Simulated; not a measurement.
# ThPdGe (BaPtSb type): from the first guess to the electronic structure, part 3 of 3

What volume does ThPdGe (BaPtSb type) take, and is it a metal or an insulator at this level? The pressure is brought towards zero step by step, and the electronic structure follows. The start comes from a prototype table, not from a measured structure.

DFT PBEsol, scalar-relativistic, plane waves, PAW. The steps go on from the part before.

## 10. Bands and density of states at the final cell

Input file input.yaml:

```yaml
crystal:
  lattice:
    - [4.4145167347, 0.0, 0.0]
    - [-2.2072583673, 3.8230836377, 0.0]
    - [0.0, 0.0, 3.6991456641]
  atoms:
    - { symbol: Th, position: [0.0, 0.0, 0.0] }
    - { symbol: Pd, position: [0.6666666667, 0.3333333333, 0.5] }
    - { symbol: Ge, position: [0.3333333333, 0.6666666667, 0.5] }
basis:
  ecutwfc: 420
  ecutrho_ratio: 4
kpoints:
  mp_grid: { grid: [8, 8, 8] }
  band_path:
    path:
      - [[0.0, 0.0, 0.0], [0.5, 0.0, 0.0], [0.33333333, 0.33333333, 0.0], [0.0, 0.0, 0.0], [0.0, 0.0, 0.5], [0.5, 0.0, 0.5], [0.33333333, 0.33333333, 0.5], [0.0, 0.0, 0.5]]
      - [[0.5, 0.0, 0.5], [0.5, 0.0, 0.0]]
      - [[0.33333333, 0.33333333, 0.5], [0.33333333, 0.33333333, 0.0]]
    npoints: 14
hamiltonian:
  xc: pbesol
scf:
  occupations: { method: gaussian, width: 0.05 }
output:
  forces: true
  stress: true
  eigenvalues: true
  populations: true
  hubbard: { sites: [{ species: Th, l: f }] }
  dos: { projected: true, de: 0.02, nscf_kmesh: { grid: [12, 12, 12] } }
  bader: false
```

The program printed:

```text
Warning: RAYON_NUM_THREADS=4 ignored (pool sized by the plan → 4); use --threads N
Th: projections on atomic orbitals take those of the free atom [Xe 4f14 5d10] 5f0 6s2 6p6 6d2 7s2, of charge +0.00 (hamiltonian.pseudopotentials.projection_atoms); the dataset's partial waves leave at most 9.8e-5 of an orbital's norm unspanned inside its sphere
Engine: dft, aarch64-unknown-linux-gnu
Pseudopotentials: kind: paw
Pseudopotential: Th, paw, valence charge 12, recommended cutoff 420 eV (normal), Th.paw
Pseudopotential: Pd, paw, valence charge 18, recommended cutoff 420 eV (normal), Pd.paw
Pseudopotential: Ge, paw, valence charge 14, recommended cutoff 420 eV (normal), Ge.paw
Functional definition: PBEsol
  exchange = pbesol_x
  correlation = pbesol_c
Crystal: 3 atoms, lattice volume = 62.431 Å³
Basis set: ecut = 420 eV, 1243 PW (Γ), exchange–correlation on 60×60×50 points (8 copies of the dense FFT grid, shifted against one another)
Bands: 27, of which v1, the nominal top of the filled ones, is band 22 counted from 1 (21 counted from 0)
Symmetry: 12 space group operations
Space group: P-6m2 (ITA 187), of the structure as read, at distance tolerance 4.0e-5 Å
k-points: 50 of 512 (time reversal used)
Non-local potential: Th, projectors of the file, l = 0: 3, l = 1: 2, l = 2: 2, l = 3: 3
Non-local potential: Pd, projectors of the file, l = 0: 2, l = 1: 2, l = 2: 2, l = 3: 1
Non-local potential: Ge, projectors of the file, l = 0: 2, l = 1: 2, l = 2: 3, l = 3: 1
PAW form: soft (Blöchl's): semilocal exchange-correlation on the pseudo side does not see the compensation charge
PAW frozen core: Th, regenerated for the run's functional, and the local potential with it (the file was generated under x = pbe(κ = 0.804, μ = 0.2195149727645171), c = pbe(β = 0.06672455060314922))
PAW frozen core: Pd, regenerated for the run's functional, and the local potential with it (the file was generated under x = pbe(κ = 0.804, μ = 0.2195149727645171), c = pbe(β = 0.06672455060314922))
PAW frozen core: Ge, regenerated for the run's functional, and the local potential with it (the file was generated under x = pbe(κ = 0.804, μ = 0.2195149727645171), c = pbe(β = 0.06672455060314922))
PAW one-centre angular grid: Th, 590 points (default); XC on 64 Gauss nodes
PAW one-centre angular grid: Pd, 590 points (default); XC on 64 Gauss nodes
PAW one-centre angular grid: Ge, 590 points (default); XC on 64 Gauss nodes
Initial density: superposition of atomic densities (neutral atoms: chi_scale 0, normalization atom), corrected by the library's trained network
Initial wavefunctions: pseudopotential atomic-orbital guess
Functional: x = pbesol(κ = 0.804, μ = 0.12345679012345678), c = pbesol(β = 0.046)
SCF iter   1: F=—  HF=-24219.132618 eV  |F-HF|=—  |Δ(HF+E_count)|=         —  Δρ=8.39e-3  dr2=5.49e-2  ethr=1.77e-3  ⟨swp⟩=4.4  Hψ=5149  notcnv=0
preconditioner: auto → Kerker (q_TF=auto, 2.574 Å⁻¹)  [metal: Δε(μ)=0.017 eV  Ē_g=13.731 eV  σ=0.050 eV  W_gap=0.19  n_scr=20 (ndim 8)  ℏωp=27.4 eV  f_vac=0.000  D(μ)=1.00/eV (n_scr^D=8)]
SCF iter   2: F=—  HF=-24219.125381 eV  |F-HF|=—  |Δ(HF+E_count)|=   7.24e-3  Δρ=3.46e-3  dr2=7.65e-3  ethr=1.25e-4  ⟨swp⟩=2.0  Hψ=2296  notcnv=0  defer=37
SCF iter   3: F=—  HF=-24219.124480 eV  |F-HF|=—  |Δ(HF+E_count)|=   9.01e-4  Δρ=1.91e-3  dr2=2.82e-3  ethr=1.74e-5  ⟨swp⟩=2.1  Hψ=1564  notcnv=0  defer=37
SCF iter   4: F=—  HF=-24219.123928 eV  |F-HF|=—  |Δ(HF+E_count)|=   5.52e-4  Δρ=6.81e-4  dr2=3.96e-4  ethr=6.41e-6  ⟨swp⟩=1.7  Hψ=1412  notcnv=0  defer=37
SCF iter   5: F=—  HF=-24219.123823 eV  |F-HF|=—  |Δ(HF+E_count)|=   1.04e-4  Δρ=1.44e-4  dr2=2.42e-5  ethr=9.01e-7  ⟨swp⟩=2.0  Hψ=2153  notcnv=0  defer=37
SCF iter   6: F=—  HF=-24219.123788 eV  |F-HF|=—  |Δ(HF+E_count)|=   3.51e-5  Δρ=4.63e-5  dr2=1.63e-6  ethr=5.51e-8  ⟨swp⟩=2.0  Hψ=2156  notcnv=0  defer=37
SCF iter   7: F=-24219.123788 eV  HF=-24219.123788 eV  |F-HF|=1.20e-8  |Δ(HF+E_count)|=   2.47e-7  Δρ=7.84e-6  dr2=4.45e-8  ethr=2.27e-10  ⟨swp⟩=7.1  Hψ=6394  notcnv=0
SCF 1 converged in 7 iterations: F = -24219.123788 eV  dr2 = 4.45e-8
NSCF: frozen V_eff on 129 k-points
NSCF: frozen V_eff on 133 k-points
SCF converged after 7 iterations
Free energy (F): -24219.123788 eV
Harris-Foulkes:  -24219.123788 eV  (|F-HF|=1.20e-8)
Internal energy: -24219.122671 eV  (E = F + TS)
E sigma→0 (E₀):  -24219.123230 eV
Entropy (-TS):   -0.001117 eV (-0.372 meV/atom)
Fermi energy:    16.206859 eV
--- Per-component energies (eV) ---
  E_band       = -251.386903
  E_kinetic    = 854.192726
  E_local      = -4967.991731  (includes V_loc(G=0)·N_el)
  E_nonlocal   = 797.323858
  E_hartree    = 2106.578340
  E_xc         = -631.553435
  E_vxc        = -457.524128  (∫ρ·V_xc dr)
  E_paw        = -17537.502827  (= ΣΔE_a)
  E_vpaw       = -690.539238  (= ΣTr[D̂ρ^β])
  E_aug_tail   = 0.000526  (compensation charges beyond the density's cutoff)
  E_ewald      = -4841.527918
  E_core_change = 1.357789  (= ΣΔE_core)
  E_smearing   = -0.001117  (= −TS)
  E_closure    = 0.000000  (closes the sum)
  Σ components = -24219.123788   (vs F -24219.123788, Δ=0.00e0)
--- Forces (eV/Å), atoms counted from 1 ---
  atom   1  Th     0.00000000     0.00000000     0.00000000
  atom   2  Pd     0.00000000     0.00000000     0.00000000
  atom   3  Ge    -0.00000000    -0.00000000    -0.00000000
  max |Σ_I F_I| component: 7.40e-17 eV/Å
--- Stress (GPa, compression-positive) ---
        0.016315      -0.000000       0.000000
       -0.000000       0.016315       0.000000
        0.000000       0.000000       0.119509
  P = ⅓ Tr σ = 0.0507 GPa (0.507 kbar)
--- Band table (eV; the first three rows and the last of 50) ---
  k-point 0: bands = ["-68.7724", "-34.5497", "-34.5497", "-34.4746", "-23.3034", "-7.7740", "-7.7683", "-7.7683", "-7.7638", "-7.7638", "-1.1746", "-1.1746", "-0.8313", "6.1160", "11.6113", "11.6113", "11.7929", "12.7718", "12.7718", "15.2928", "15.2928", "15.3020", "16.8997", "17.4969", "18.1637", "18.1637", "18.6689"]
  k-point 1: bands = ["-68.7724", "-34.5497", "-34.5497", "-34.4756", "-23.2954", "-7.7722", "-7.7695", "-7.7695", "-7.7632", "-7.7632", "-1.1548", "-1.1548", "-1.0332", "6.3807", "11.5217", "11.5217", "11.9116", "12.7513", "12.7513", "15.4190", "15.4190", "15.6383", "16.1487", "17.5201", "18.0939", "18.0939", "18.6609"]
  k-point 2: bands = ["-68.7723", "-34.5495", "-34.5495", "-34.4778", "-23.2760", "-7.7722", "-7.7722", "-7.7680", "-7.7621", "-7.7621", "-1.4739", "-1.1065", "-1.1065", "7.0310", "11.3508", "11.3508", "12.1293", "12.6206", "12.6206", "14.7113", "15.7995", "15.7995", "16.5958", "17.6160", "17.8949", "17.8949", "18.6670"]
  k-point 49: bands = ["-68.7722", "-34.5500", "-34.5497", "-34.4806", "-23.2395", "-7.7786", "-7.7712", "-7.7685", "-7.7628", "-7.7579", "-1.8291", "-1.3219", "-1.2017", "7.5974", "11.1939", "12.1747", "12.6266", "12.6566", "13.0058", "13.9403", "14.4917", "15.4976", "16.2040", "17.9057", "18.1140", "18.2091", "18.6366"]
--- Löwdin populations: 3 sites ---
  site symbol       q [e]
     0     Th     12.0831
     1     Pd     17.1521
     2     Ge     14.5713
  spilling = 0.004399 (of n_electrons = 44.000000)
--- Occupation matrices: 1 shell (Löwdin-built; ε = 2.00e-2, provisional) ---
  Th0 f_5F: site group D3h (-6m2)
  Th0 f_5F -      Tr n = 0.2927  λ = 0.025 0.025 0.040 0.044 0.044 0.057 0.057  [7× z3 0.14 E''(0.29)]
  Tr n, λ and their labels are of the run-group-symmetrised matrices; stabiliser: 24 of 24 elements of G0×{1,Θ} (closed), max defect 2.9e-16 at τ = 4.2e-3
```

Wall time 18 s (4 threads of an Arm CPU, shared host); peak memory 0.53 GiB.

In short: volume 20.810 Å³/atom, pressure 0.05 GPa, no gap.

From the band file, the three levels under and over the Fermi level at the path's corners (eV, zero at the Fermi level):

```
point             filled           empty
    Γ  -0.91 -0.91 -0.91  0.69 1.29 1.96
    M  -3.38 -0.68 -0.13  0.47 1.86 1.94
    K  -3.41 -3.13 -2.69  0.79 1.12 1.34
    A  -3.89 -3.89 -2.44  0.37 0.37 1.02
    L  -2.71 -1.94 -1.58  0.08 1.91 2.11
    H  -2.26 -1.75 -0.52  0.03 1.63 1.91
```

Bands that cross the Fermi level on the path (counted from 0), with the number of crossings: 20: 3, 21: 6, 22: 8.

States per cell in windows of 1 eV (zero at the Fermi level), total and by projection:

```
from  to  total  Pd 4d  Th 5f  Th 6d  Ge 4p
  -7  -6   0.00   0.00   0.00   0.00   0.00
  -6  -5   0.24   0.09   0.00   0.03   0.07
  -5  -4   3.53   1.98   0.05   0.46   0.75
  -4  -3   5.89   4.85   0.10   0.40   0.34
  -3  -2   2.18   1.24   0.06   0.42   0.27
  -2  -1   2.12   0.50   0.14   0.54   0.75
  -1   0   1.95   0.26   0.21   0.69   0.65
   0   1   2.05   0.18   0.39   0.95   0.31
   1   2   3.77   0.18   2.62   0.68   0.11
```

Below -7 eV the file holds 2.0 more states, down to its end at -10 eV.

The projection uses the shells of the potentials' files: it has no valence p orbitals on Pd, so such weight is missing from the shares.

## 11. What came out

What follows sums up all 3 parts. Changes of volume or cell count from the first structure of part 1.

| quantity | value |
| --- | --- |
| space group | P-6m2 (No. 187) |
| conventional cell | a = 4.415 Å, b = 4.415 Å, c = 3.699 Å, α = 90.00°, β = 90.00°, γ = 120.00° |
| volume | 20.810 Å³/atom |
| pressure | 0.05 GPa |
| gap | none (metal) |
| states at the Fermi level | 1.6 per eV per cell |

**Reading.** From the first run shown, the volume went from 23.55 to 20.81 Å³/atom (-11.6 %) in 7 runs, where the pressure is zero within 0.05 GPa. Relaxing shape and atoms at fixed volume gained 87 meV/atom in step 3. The shape changed strongly (edges by +4, +4, -19 %), so the end may no longer be the structure type named at the start. There is no gap at this level of theory; the largest share of the states at the Fermi level is Th 6d (53 % of the projected weight). Spin–orbit coupling is left out, though the cell holds Th; in elements this heavy it can shift levels and gaps by tenths of an eV.
